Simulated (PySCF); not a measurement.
**C5H4O3 (2-furoic acid): levels of theory compared**

We compute a comparison of 6 runs (B3LYP/6-31G*, BHLYP/6-31G*, BLYP/6-31G*, CAM-B3LYP/6-31G*, r2SCAN/6-31G*, wB97X/6-31G*) of C5H4O3 (2-furoic acid). The job is set up through a Python script.

The results are computed with PySCF 2.14.0.

1 further run of the same task is left out (set aside as unsound or not needed).

**1. The molecule**

C5H4O3 has 12 atoms, charge 0, and is taken as a singlet. As SMILES, `O=C(O)c1ccco1`. The shape is that of a PBE0-D4/def2-TZVP optimisation. This is one conformer, not always the lowest.

Bond lengths: O1–C2 1.205 Å, C2–O3 1.341 Å, C2–C4 1.456 Å, C4–C5 1.361 Å, C5–C6 1.416 Å, C6–C7 1.359 Å, C4–O8 1.355 Å, C7–O8 1.341 Å, O3–H9 0.967 Å, C5–H10 1.078 Å, C6–H11 1.078 Å, C7–H12 1.078 Å. Some angles: O1–C2–O3 123.5°, O1–C2–C4 123.4°, O3–C2–C4 113.1°, C2–C4–C5 129.7°, C2–C4–O8 120.0°, C5–C4–O8 110.2°, C4–C5–C6 106.1°, C5–C6–C7 105.8°, C6–C7–O8 111.0°, C4–O8–C7 106.8°.

**2. The energy at B3LYP/6-31G(d) (spherical functions) (run 1)**

Contents of job.py:

```python
from pyscf import gto, dft

molecule = gto.M(
    atom=[
    ('O', (2.388710, -0.383730, 1.040620)),
    ('C', (1.202260, -0.316420, 1.237990)),
    ('O', (0.642570, -0.477190, 2.446120)),
    ('C', (0.228270, -0.051910, 0.187900)),
    ('C', (0.419480, 0.161520, -1.142830)),
    ('C', (-0.867580, 0.367140, -1.697230)),
    ('C', (-1.738800, 0.262320, -0.659280)),
    ('O', (-1.092070, 0.009070, 0.487720)),
    ('H', (1.372380, -0.645200, 3.058000)),
    ('H', (1.374260, 0.166320, -1.642840)),
    ('H', (-1.118000, 0.566230, -2.726560)),
    ('H', (-2.811480, 0.341870, -0.589600)),
],
    max_memory=1860,
    basis='6-31g*',
    verbose=3,
    charge=0,
)

calc0 = dft.RKS(molecule)
calc0.xc = 'b3lyp'
calc0.grids.level = 5
calc0.conv_tol = 1e-10
calc0.kernel()
if not calc0.converged:
    calc0 = calc0.newton().run(calc0.mo_coeff, calc0.mo_occ)

e_tot = calc0.e_tot
print(f'total energy: {e_tot:.8f} hartree')
```

On the command line:

```
$ OMP_NUM_THREADS=1 python job.py
```

Output:

```text
converged SCF energy = -418.585683589823
total energy: -418.58568359 hartree
```

Run time: 46 s. Hardware: 1 thread of Intel Xeon at 2.70GHz, shared host; peak memory 0.69 GiB.

**3. A single-point energy at BHLYP/6-31G(d) (spherical functions) (run 2)**

Contents of calc.py:

```python
from pyscf import gto, dft

system = gto.Mole()
system.atom = '''
O      4.514008    -0.725145     1.966487
C      2.271942    -0.597947     2.339462
O      1.214281    -0.901758     4.622497
C      0.431368    -0.098096     0.355080
C      0.792702     0.305229    -2.159636
C     -1.639489     0.693794    -3.207300
C     -3.285856     0.495713    -1.245859
O     -2.063713     0.017140     0.921657
H      2.593422    -1.219251     5.778782
H      2.596975     0.314299    -3.104518
H     -2.112714     1.070020    -5.152452
H     -5.312927     0.646041    -1.114183
'''
system.basis = '6-31g*'
system.max_memory = 1860
system.unit = 'bohr'
system.verbose = 4
system.build()

myscf = dft.RKS(system)
myscf.xc = 'bhandhlyp'
myscf.conv_tol = 1e-10
myscf.grids.level = 5
myscf.kernel()
if not myscf.converged:
    myscf = myscf.newton().run(myscf.mo_coeff, myscf.mo_occ)

energy = myscf.e_tot
print('Final energy', energy)
```

On the command line:

```
$ OMP_NUM_THREADS=1 python calc.py
```

Output:

```text
PySCF version 2.14.0

[... 86 lines left out ...]
converged SCF energy = -418.360323411319
Final energy -418.36032341131926
```

Wall time 40 s (1 thread of Intel Xeon at 2.70GHz, shared host); peak memory 0.69 GiB.

Runs 3 to 5 aren't shown in full; the table further down has their settings and results.

**4. A single-point energy at wB97X/6-31G(d) (spherical functions) (run 6)**

Contents of calc.py:

```python
from pyscf import gto, dft

molecule = gto.Mole()
molecule.atom = '''
O      4.514008    -0.725145     1.966487
C      2.271942    -0.597947     2.339462
O      1.214281    -0.901758     4.622497
C      0.431368    -0.098096     0.355080
C      0.792702     0.305229    -2.159636
C     -1.639489     0.693794    -3.207300
C     -3.285856     0.495713    -1.245859
O     -2.063713     0.017140     0.921657
H      2.593422    -1.219251     5.778782
H      2.596975     0.314299    -3.104518
H     -2.112714     1.070020    -5.152452
H     -5.312927     0.646041    -1.114183
'''
molecule.verbose = 3
molecule.basis = '6-31g*'
molecule.max_memory = 1860
molecule.unit = 'bohr'
molecule.build()

mf = dft.RKS(molecule, xc='wb97x')
mf.grids.level = 5
mf.conv_tol = 1e-10
mf.kernel()
if not mf.converged:
    mf = mf.newton().run(mf.mo_coeff, mf.mo_occ)

energy = mf.e_tot
print('Final energy', energy)
```

On the command line:

```
$ OMP_NUM_THREADS=1 python calc.py
```

Output:

```text
converged SCF energy = -418.486379040191
Final energy -418.4863790401907
```

It took 73 s on 1 thread of Intel Xeon at 2.70GHz, shared host; peak memory 0.69 GiB.

**5. Overview of the runs**

```
run                                   level  energy (Eh)  dipole moment (D)  HOMO energy (eV)  LUMO energy (eV)  wall time
  1      B3LYP/6-31G* (spherical functions)  -418.585684               1.96             -6.66             -1.09       46 s
  2      BHLYP/6-31G* (spherical functions)  -418.360323               2.10             -7.81              0.09       40 s
  3       BLYP/6-31G* (spherical functions)  -418.475349               1.88             -5.59             -1.56       56 s
  4  CAM-B3LYP/6-31G* (spherical functions)  -418.408431               1.91             -8.13              0.25       79 s
  5     r2SCAN/6-31G* (spherical functions)  -418.373704               1.97             -6.09             -1.74       86 s
  6      wB97X/6-31G* (spherical functions)  -418.486379               1.87             -9.14              1.23       73 s
```

**6. Results**

| quantity | value |
| --- | --- |
| run 6: total energy | -418.48638 Eh |
| run 6: dipole moment | 1.87 D |
| run 6: HOMO energy | -9.14 eV |
| run 6: LUMO energy | 1.23 eV |
| run 6: HOMO–LUMO gap | 10.37 eV |

In words: The dipole moment (its size) runs from 1.87 D (wB97X/6-31G*) to 2.10 D (BHLYP/6-31G*). The HOMO–LUMO gap runs from 4.03 eV (BLYP/6-31G*) to 10.37 eV (wB97X/6-31G*). Totals of different functionals can't be ranked against each other. All runs together took 6.3 min, the longest 86 s.
